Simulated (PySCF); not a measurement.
**C₃H₃F₃Ge: core binding energies at several levels of theory**

Aim: compute the core binding energies of C₃H₃F₃Ge (`FC1=[C](F)[Ge@H]([F])[CH2]1`) at several levels, and see how far they spread and what each costs.

Programs: PySCF 2.14.0, with density-fitted response routines of our own. Each step states its level of theory. These are calculated values for one molecule in the gas phase, unless marked as measured. Atoms are numbered from 0 throughout.

### Step 1. Starting geometry

10 atoms, charge 0, multiplicity 1; geometry from: GFN2-xTB. The atoms were then displaced at random by about 0.01 Å, so the start is not that level's minimum.

Bonds of the start (Å): F0–C1 1.31, C1–C2 1.33, C2–F3 1.31, C2–Ge4 1.99, Ge4–F5 1.75, Ge4–C6 2.01, C6–C1 1.52, Ge4–H7 1.54, C6–H8 1.07, C6–H9 1.10.

### Step 2. Geometry optimisation at PBE0-D3(BJ)/def2-SVP

The job: settings as JSON, then the geometry in Å.

```
{"job": {"xc": "PBE0", "basis": "def2-SVP", "d3": "d3bj", "grid": 1, "shake": 0.01, "kind": "geom"}, "charge": 0, "multiplicity": 1}
F     -2.370250    -0.600870    -0.163400
C     -1.135420    -0.159840    -0.066900
C     -0.680060     1.089320    -0.168290
F     -1.322040     2.212660    -0.381910
Ge     1.192810     0.490820     0.146620
F      2.152110     0.522030    -1.315150
C      0.000330    -1.124480     0.207310
H      2.216540     1.052930     1.145950
H      0.132180    -1.838010    -0.578310
H     -0.135770    -1.665490     1.153020
```

Command:

```console
OMP_NUM_THREADS=1 python probes_run.py task.json out
```

This one command runs all jobs of the session in turn.

The program printed:

```text
step   0  E = -2491.37565108  max force = 0.029666
step   1  E = -2491.37562806  max force = 0.016654
step   2  E = -2491.37913651  max force = 0.010719
step   3  E = -2491.37987302  max force = 0.010152
step   4  E = -2491.38037678  max force = 0.002141
step   5  E = -2491.38043382  max force = 0.000878
step   6  E = -2491.38046210  max force = 0.000438
step   7  E = -2491.38047184  max force = 0.000428
optimisation converged
```

Run time: 79 s. Hardware: 1 thread of Arm Neoverse V1, shared host; peak memory 0.5 GiB.

Along the way:

```
step  energy from step 0 (eV)  largest force component (eV/Å)
   0                   0.0000                          1.5255
   1                   0.0006                          0.8564
   2                  -0.0948                          0.5512
   3                  -0.1149                          0.5220
   4                  -0.1286                          0.1101
   5                  -0.1301                          0.0451
   6                  -0.1309                          0.0225
   7                  -0.1312                          0.0220
```

Distances of close pairs at the start and the end, largest changes first:

```csv
bond,before (Å),after (Å),change (Å)
C2–Ge4,1.991,1.929,-0.062
C1–Ge4,2.427,2.377,-0.049
C6–H8,1.069,1.101,+0.031
Ge4–C6,2.009,1.979,-0.030
C1–C2,1.333,1.351,+0.018
C1–C6,1.515,1.500,-0.015
Ge4–H7,1.537,1.530,-0.007
F0–C1,1.315,1.321,+0.006
```

The final coordinates are the input of the step that follows.

```
                         at the end point                value
  point group (found at 0.08 Å tolerance)                   C1
rotational constants (GHz, main isotopes)  3.137, 1.322, 1.054
                        dipole moment (D)                 2.37
```

### Step 3. Core-electron binding energies: SCAN, X2C

The job: settings as JSON, then the geometry in Å.

```
{"job": {"kind": "xps"}, "charge": 0, "multiplicity": 1}
F     -1.701603    -1.427919     1.027810
C     -0.847312    -0.582392     0.479923
C     -1.068971     0.708309     0.146668
F     -2.178549     1.403956     0.288852
Ge     0.752927     0.907172    -0.454303
F      0.960880     1.048633    -2.179628
C      0.564368    -0.968140     0.149531
H      1.753499     1.895208     0.148001
H      0.655005    -1.717125    -0.652084
H      1.161766    -1.279643     1.020159
```

Method: delta-SCF UKS SCAN, pcX-2 on the ionised atom, pcseg-1 elsewhere, spin-free X2C.

The program printed:

```text
ground state, core basis on atom 0 (F), 157 functions
  cycle   1  E = -2509.62835937  |g| = 8.05e-01
  cycle   2  E = -2509.30051354  |g| = 1.62e+00
  cycle   3  E = -2509.72908102  |g| = 2.13e-01
  cycle   4  E = -2509.73829074  |g| = 7.11e-02
  cycle   5  E = -2509.73942194  |g| = 1.73e-02
  cycle   6  E = -2509.73945560  |g| = 1.09e-02
  cycle   7  E = -2509.73947964  |g| = 2.26e-03
  cycle   8  E = -2509.73948011  |g| = 1.85e-03
  cycle   9  E = -2509.73947996  |g| = 2.16e-04
  E(ground) = -2509.86815910 Eh
hole in F 1s of atom 0
  cycle   1  E = -2483.34129684  |g| = 2.58e+00
  cycle   2  E = -2482.35765113  |g| = 2.54e+00
  cycle   3  E = -2483.65156918  |g| = 1.01e+00
  cycle   4  E = -2484.04577051  |g| = 6.48e-01
  cycle   5  E = -2484.23416167  |g| = 1.66e-01
  cycle   6  E = -2484.24455897  |g| = 8.24e-02
  cycle   7  E = -2484.24718969  |g| = 1.88e-02
  cycle   8  E = -2484.24731222  |g| = 8.38e-03
  cycle   9  E = -2484.24733925  |g| = 1.98e-03
  cycle  10  E = -2484.24734399  |g| = 8.50e-04
  cycle  11  E = -2484.24734461  |g| = 5.49e-04
  cycle  12  E = -2484.24734340  |g| = 3.36e-04
  E(ion) = -2484.38245496 Eh   <S^2> = 0.7575   hole on atom = 1.000   binding energy = 693.501 eV
ground state, core basis on atom 1 (C), 157 functions
  cycle   1  E = -2509.70150706  |g| = 1.09e-01
  cycle   2  E = -2509.69781876  |g| = 1.73e-01
  cycle   3  E = -2509.70272658  |g| = 2.40e-02
  cycle   4  E = -2509.70273060  |g| = 2.19e-02
  cycle   5  E = -2509.70285840  |g| = 2.24e-03
  cycle   6  E = -2509.70285748  |g| = 8.53e-04
  cycle   7  E = -2509.70285726  |g| = 1.53e-04
  E(ground) = -2509.82896148 Eh
hole in C 1s of atom 1
  cycle   1  E = -2498.33906954  |g| = 1.52e+00
  cycle   2  E = -2494.22086636  |g| = 3.23e+00
  cycle   3  E = -2498.38735594  |g| = 1.16e+00
  cycle   4  E = -2498.82627132  |g| = 5.14e-01
  cycle   5  E = -2498.89226489  |g| = 2.57e-01
  cycle   6  E = -2498.91119361  |g| = 1.20e-01
  cycle   7  E = -2498.91743651  |g| = 2.43e-02
  cycle   8  E = -2498.91774902  |g| = 1.13e-02
  cycle   9  E = -2498.91782465  |g| = 6.26e-03
  cycle  10  E = -2498.91787767  |g| = 3.85e-03
  cycle  11  E = -2498.91791359  |g| = 2.22e-03
  cycle  12  E = -2498.91792063  |g| = 1.57e-03
  cycle  13  E = -2498.91792178  |g| = 3.66e-04
  E(ion) = -2499.04540221 Eh   <S^2> = 0.8142   hole on atom = 1.000   binding energy = 293.436 eV
ground state, core basis on atom 2 (C), 157 functions
  cycle   1  E = -2509.70311895  |g| = 5.91e-02
  cycle   2  E = -2509.70298515  |g| = 3.29e-02
  cycle   3  E = -2509.70284011  |g| = 4.13e-02
  cycle   4  E = -2509.70318883  |g| = 7.49e-03
  cycle   5  E = -2509.70320573  |g| = 1.15e-03
  cycle   6  E = -2509.70320497  |g| = 3.89e-04
  E(ground) = -2509.82933220 Eh
hole in C 1s of atom 2
  cycle   1  E = -2498.35969894  |g| = 1.52e+00
  cycle   2  E = -2494.64539033  |g| = 3.07e+00
  cycle   3  E = -2498.51257000  |g| = 1.05e+00
  cycle   4  E = -2498.85388366  |g| = 5.16e-01
  cycle   5  E = -2498.93234094  |g| = 1.86e-01
  cycle   6  E = -2498.94086369  |g| = 1.06e-01
  cycle   7  E = -2498.94525919  |g| = 2.19e-02
  cycle   8  E = -2498.94547727  |g| = 1.11e-02
  cycle   9  E = -2498.94555447  |g| = 4.38e-03
  cycle  10  E = -2498.94557735  |g| = 3.73e-03
  cycle  11  E = -2498.94558991  |g| = 1.87e-03
  cycle  12  E = -2498.94559301  |g| = 6.00e-04
  cycle  13  E = -2498.94559345  |g| = 2.79e-04
  E(ion) = -2499.07310306 Eh   <S^2> = 0.7965   hole on atom = 1.000   binding energy = 292.692 eV
ground state, core basis on atom 3 (F), 157 functions
  cycle   1  E = -2509.73947363  |g| = 1.22e-01
  cycle   2  E = -2509.73787263  |g| = 1.06e-01
  cycle   3  E = -2509.73852557  |g| = 8.29e-02
  cycle   4  E = -2509.73981980  |g| = 1.86e-02
  cycle   5  E = -2509.73990352  |g| = 1.26e-03
  cycle   6  E = -2509.73990561  |g| = 7.06e-04
  cycle   7  E = -2509.73990491  |g| = 1.42e-04
  E(ground) = -2509.86837813 Eh
hole in F 1s of atom 3
  cycle   1  E = -2483.34834269  |g| = 2.58e+00
  cycle   2  E = -2482.32867512  |g| = 2.54e+00
  cycle   3  E = -2483.57675474  |g| = 1.06e+00
  cycle   4  E = -2484.06001129  |g| = 6.15e-01
  cycle   5  E = -2484.24070779  |g| = 1.41e-01
  cycle   6  E = -2484.24659358  |g| = 9.41e-02
  cycle   7  E = -2484.24994704  |g| = 2.31e-02
  cycle   8  E = -2484.25014716  |g| = 7.48e-03
  cycle   9  E = -2484.25017060  |g| = 2.56e-03
  cycle  10  E = -2484.25017548  |g| = 5.92e-04
  cycle  11  E = -2484.25017339  |g| = 3.77e-04
  E(ion) = -2484.38447253 Eh   <S^2> = 0.7574   hole on atom = 1.000   binding energy = 693.452 eV
ground state, core basis on atom 5 (F), 157 functions
  cycle   1  E = -2509.73585817  |g| = 1.46e-01
  cycle   2  E = -2509.73241282  |g| = 1.74e-01
  cycle   3  E = -2509.73654963  |g| = 6.01e-02
  cycle   4  E = -2509.73701295  |g| = 2.48e-02
  cycle   5  E = -2509.73716585  |g| = 3.28e-03
  cycle   6  E = -2509.73717121  |g| = 1.09e-03
  cycle   7  E = -2509.73716870  |g| = 2.16e-04
  E(ground) = -2509.86632622 Eh
hole in F 1s of atom 5
  cycle   1  E = -2483.40714558  |g| = 2.59e+00
  cycle   2  E = -2482.86107592  |g| = 2.30e+00
  cycle   3  E = -2484.04625999  |g| = 6.96e-01
  cycle   4  E = -2484.17475674  |g| = 5.03e-01
  cycle   5  E = -2484.31512847  |g| = 1.06e-01
  cycle   6  E = -2484.31649868  |g| = 9.65e-02
  cycle   7  E = -2484.32097484  |g| = 1.23e-02
  cycle   8  E = -2484.32104890  |g| = 6.00e-03
  cycle   9  E = -2484.32106184  |g| = 2.36e-03
  cycle  10  E = -2484.32106470  |g| = 6.43e-04
  cycle  11  E = -2484.32106347  |g| = 3.64e-04
  E(ion) = -2484.45853300 Eh   <S^2> = 0.7574   hole on atom = 1.000   binding energy = 691.381 eV
ground state, core basis on atom 6 (C), 157 functions
  cycle   1  E = -2509.69490550  |g| = 1.04e-01
  cycle   2  E = -2509.69126963  |g| = 1.71e-01
  cycle   3  E = -2509.69603349  |g| = 2.19e-02
  cycle   4  E = -2509.69610610  |g| = 8.78e-03
  cycle   5  E = -2509.69611859  |g| = 2.04e-03
  cycle   6  E = -2509.69611989  |g| = 8.15e-04
  cycle   7  E = -2509.69611827  |g| = 1.88e-04
  E(ground) = -2509.82248269 Eh
hole in C 1s of atom 6
  cycle   1  E = -2498.41220625  |g| = 1.51e+00
  cycle   2  E = -2497.42710998  |g| = 2.01e+00
  cycle   3  E = -2498.86292132  |g| = 5.46e-01
  cycle   4  E = -2498.91174943  |g| = 4.29e-01
  cycle   5  E = -2498.98645055  |g| = 1.00e-01
  cycle   6  E = -2498.98969353  |g| = 4.95e-02
  cycle   7  E = -2498.99056067  |g| = 1.23e-02
  cycle   8  E = -2498.99060479  |g| = 7.77e-03
  cycle   9  E = -2498.99063440  |g| = 2.65e-03
  cycle  10  E = -2498.99064038  |g| = 1.45e-03
  cycle  11  E = -2498.99064059  |g| = 7.91e-04
  cycle  12  E = -2498.99064156  |g| = 5.46e-04
  cycle  13  E = -2498.99064383  |g| = 2.72e-04
  E(ion) = -2499.11722388 Eh   <S^2> = 0.7702   hole on atom = 1.000   binding energy = 291.305 eV
```

Run time: 47 s. Hardware: 1 thread of Arm Neoverse V1, shared host; peak memory 0.53 GiB.

Binding energies by hole, beside the orbital energy of the ground state; the difference holds orbital relaxation and, for a density functional, its self-interaction error:

| hole | stands for | environment | ΔSCF (eV) | −ε (eV) | ⟨S²⟩ |
| --- | --- | --- | --- | --- | --- |
| F1s on F0 | F0 | vinylic fluorine | 693.50 | 667.9 | 0.757 |
| C1s on C1 | C1 | fully substituted alkene carbon bonded to F | 293.44 | 276.9 | 0.814 |
| C1s on C2 | C2 | fully substituted alkene carbon bonded to F | 292.69 | 276.3 | 0.796 |
| F1s on F3 | F3 | vinylic fluorine | 693.45 | 667.7 | 0.757 |
| F1s on F5 | F5 | fluorine bonded to Ge | 691.38 | 666.0 | 0.757 |
| C1s on C6 | C6 | allylic sp3 CH2 bonded to Ge | 291.30 | 274.7 | 0.770 |

### Step 4. Core-electron binding energies: B3LYP, X2C

Same as in step 3 but for these lines:

```diff
@@ -1,2 +1,2 @@
-{"job": {"kind": "xps"}, "charge": 0, "multiplicity": 1}
+{"job": {"kind": "xps", "xc": "B3LYP"}, "charge": 0, "multiplicity": 1}
 F     -1.701603    -1.427919     1.027810
```

Level: delta-SCF UKS B3LYP, pcX-2 on the ionised atom, pcseg-1 elsewhere, spin-free X2C.

The program printed:

```text
ground state, core basis on atom 0 (F), 157 functions
  cycle   1  E = -2509.83041617  |g| = 7.95e-01
  cycle   2  E = -2509.59123290  |g| = 1.46e+00
  cycle   3  E = -2509.93764349  |g| = 1.40e-01
  cycle   4  E = -2509.94121066  |g| = 5.89e-02
  cycle   5  E = -2509.94195310  |g| = 9.50e-03
  cycle   6  E = -2509.94196560  |g| = 5.37e-03
  cycle   7  E = -2509.94197329  |g| = 4.99e-04
  E(ground) = -2509.94656267 Eh
hole in F 1s of atom 0
  cycle   1  E = -2483.55632017  |g| = 2.60e+00
  cycle   2  E = -2483.05541900  |g| = 2.37e+00
  cycle   3  E = -2484.19214378  |g| = 7.30e-01
  cycle   4  E = -2484.32705000  |g| = 5.38e-01
  cycle   5  E = -2484.46506825  |g| = 7.85e-02
  cycle   6  E = -2484.46706495  |g| = 4.56e-02
  cycle   7  E = -2484.46794226  |g| = 7.72e-03
  cycle   8  E = -2484.46796275  |g| = 2.75e-03
  cycle   9  E = -2484.46796546  |g| = 8.30e-04
  cycle  10  E = -2484.46796798  |g| = 2.60e-04
  E(ion) = -2484.47252995 Eh   <S^2> = 0.7550   hole on atom = 1.000   binding energy = 693.184 eV
ground state, core basis on atom 1 (C), 157 functions
  cycle   1  E = -2509.89799438  |g| = 8.43e-02
  cycle   2  E = -2509.89652263  |g| = 1.20e-01
  cycle   3  E = -2509.89886102  |g| = 1.09e-02
  cycle   4  E = -2509.89887089  |g| = 7.39e-03
  cycle   5  E = -2509.89887950  |g| = 5.20e-04
  cycle   6  E = -2509.89888062  |g| = 1.11e-04
  E(ground) = -2509.90290192 Eh
hole in C 1s of atom 1
  cycle   1  E = -2498.54125579  |g| = 1.52e+00
  cycle   2  E = -2496.90556501  |g| = 2.45e+00
  cycle   3  E = -2499.00730790  |g| = 5.03e-01
  cycle   4  E = -2499.04996920  |g| = 4.21e-01
  cycle   5  E = -2499.11002482  |g| = 7.27e-02
  cycle   6  E = -2499.11209464  |g| = 1.86e-02
  cycle   7  E = -2499.11222712  |g| = 9.89e-03
  cycle   8  E = -2499.11228457  |g| = 3.44e-03
  cycle   9  E = -2499.11230088  |g| = 1.86e-03
  cycle  10  E = -2499.11230856  |g| = 1.36e-03
  cycle  11  E = -2499.11231134  |g| = 6.16e-04
  cycle  12  E = -2499.11231335  |g| = 2.52e-04
  E(ion) = -2499.11625484 Eh   <S^2> = 0.7770   hole on atom = 1.000   binding energy = 293.520 eV
ground state, core basis on atom 2 (C), 157 functions
  cycle   1  E = -2509.89912749  |g| = 5.20e-02
  cycle   2  E = -2509.89864483  |g| = 5.66e-02
  cycle   3  E = -2509.89925196  |g| = 2.07e-02
  cycle   4  E = -2509.89934335  |g| = 9.01e-03
  cycle   5  E = -2509.89936095  |g| = 3.33e-04
  E(ground) = -2509.90336574 Eh
hole in C 1s of atom 2
  cycle   1  E = -2498.56163220  |g| = 1.52e+00
  cycle   2  E = -2497.22372719  |g| = 2.28e+00
  cycle   3  E = -2499.06084125  |g| = 4.36e-01
  cycle   4  E = -2499.10333456  |g| = 3.16e-01
  cycle   5  E = -2499.13904480  |g| = 7.67e-02
  cycle   6  E = -2499.14102599  |g| = 2.17e-02
  cycle   7  E = -2499.14124534  |g| = 5.35e-03
  cycle   8  E = -2499.14126604  |g| = 4.28e-03
  cycle   9  E = -2499.14127897  |g| = 1.36e-03
  cycle  10  E = -2499.14128539  |g| = 7.73e-04
  cycle  11  E = -2499.14128414  |g| = 3.39e-04
  E(ion) = -2499.14534978 Eh   <S^2> = 0.7720   hole on atom = 1.000   binding energy = 292.741 eV
ground state, core basis on atom 3 (F), 157 functions
  cycle   1  E = -2509.94186052  |g| = 8.84e-02
  cycle   2  E = -2509.94135191  |g| = 7.41e-02
  cycle   3  E = -2509.94197718  |g| = 3.84e-02
  cycle   4  E = -2509.94218986  |g| = 5.18e-03
  cycle   5  E = -2509.94219572  |g| = 1.15e-03
  cycle   6  E = -2509.94219754  |g| = 4.08e-04
  E(ground) = -2509.94661219 Eh
hole in F 1s of atom 3
  cycle   1  E = -2483.56041716  |g| = 2.60e+00
  cycle   2  E = -2483.06300241  |g| = 2.36e+00
  cycle   3  E = -2484.16555415  |g| = 7.57e-01
  cycle   4  E = -2484.32580035  |g| = 5.34e-01
  cycle   5  E = -2484.46831756  |g| = 5.95e-02
  cycle   6  E = -2484.46908461  |g| = 4.49e-02
  cycle   7  E = -2484.46988230  |g| = 8.99e-03
  cycle   8  E = -2484.46991324  |g| = 2.30e-03
  cycle   9  E = -2484.46991455  |g| = 9.10e-04
  cycle  10  E = -2484.46991450  |g| = 2.21e-04
  E(ion) = -2484.47424875 Eh   <S^2> = 0.7550   hole on atom = 1.000   binding energy = 693.138 eV
ground state, core basis on atom 5 (F), 157 functions
  cycle   1  E = -2509.94089354  |g| = 9.66e-02
  cycle   2  E = -2509.94006120  |g| = 9.44e-02
  cycle   3  E = -2509.94122284  |g| = 3.56e-02
  cycle   4  E = -2509.94140414  |g| = 8.59e-03
  cycle   5  E = -2509.94141917  |g| = 1.29e-03
  cycle   6  E = -2509.94141887  |g| = 4.60e-04
  E(ground) = -2509.94568611 Eh
hole in F 1s of atom 5
  cycle   1  E = -2483.62352312  |g| = 2.61e+00
  cycle   2  E = -2483.46599211  |g| = 2.19e+00
  cycle   3  E = -2484.44904699  |g| = 4.36e-01
  cycle   4  E = -2484.46996704  |g| = 3.53e-01
  cycle   5  E = -2484.54305464  |g| = 4.10e-02
  cycle   6  E = -2484.54342739  |g| = 3.44e-02
  cycle   7  E = -2484.54397130  |g| = 4.65e-03
  cycle   8  E = -2484.54398429  |g| = 1.51e-03
  cycle   9  E = -2484.54398634  |g| = 7.98e-04
  cycle  10  E = -2484.54398502  |g| = 1.73e-04
  E(ion) = -2484.54819778 Eh   <S^2> = 0.7549   hole on atom = 1.000   binding energy = 691.101 eV
ground state, core basis on atom 6 (C), 157 functions
  cycle   1  E = -2509.89236721  |g| = 6.78e-02
  cycle   2  E = -2509.89135889  |g| = 9.41e-02
  cycle   3  E = -2509.89284046  |g| = 1.44e-02
  cycle   4  E = -2509.89287205  |g| = 4.44e-03
  cycle   5  E = -2509.89287587  |g| = 1.11e-03
  cycle   6  E = -2509.89287706  |g| = 3.37e-04
  E(ground) = -2509.89695495 Eh
hole in C 1s of atom 6
  cycle   1  E = -2498.61571015  |g| = 1.52e+00
  cycle   2  E = -2497.88887412  |g| = 1.89e+00
  cycle   3  E = -2499.12210012  |g| = 3.92e-01
  cycle   4  E = -2499.15129322  |g| = 2.91e-01
  cycle   5  E = -2499.18547346  |g| = 4.95e-02
  cycle   6  E = -2499.18637114  |g| = 2.06e-02
  cycle   7  E = -2499.18653467  |g| = 4.52e-03
  cycle   8  E = -2499.18654218  |g| = 2.13e-03
  cycle   9  E = -2499.18654363  |g| = 8.92e-04
  cycle  10  E = -2499.18654503  |g| = 5.87e-04
  cycle  11  E = -2499.18654741  |g| = 1.37e-04
  E(ion) = -2499.19060893 Eh   <S^2> = 0.7609   hole on atom = 1.000   binding energy = 291.335 eV
```

It took 75 s on 1 thread of Arm Neoverse V1, shared host; peak memory 0.64 GiB.

The holes in one table. −ε is the ground-state orbital energy:

| hole | stands for | environment | ΔSCF (eV) | −ε (eV) | ⟨S²⟩ |
| --- | --- | --- | --- | --- | --- |
| F1s on F0 | F0 | vinylic fluorine | 693.18 | 673.3 | 0.755 |
| C1s on C1 | C1 | fully substituted alkene carbon bonded to F | 293.52 | 280.1 | 0.777 |
| C1s on C2 | C2 | fully substituted alkene carbon bonded to F | 292.74 | 279.6 | 0.772 |
| F1s on F3 | F3 | vinylic fluorine | 693.14 | 673.2 | 0.755 |
| F1s on F5 | F5 | fluorine bonded to Ge | 691.10 | 671.5 | 0.755 |
| C1s on C6 | C6 | allylic sp3 CH2 bonded to Ge | 291.33 | 278.0 | 0.761 |

(Continued in part 2 of 4.)
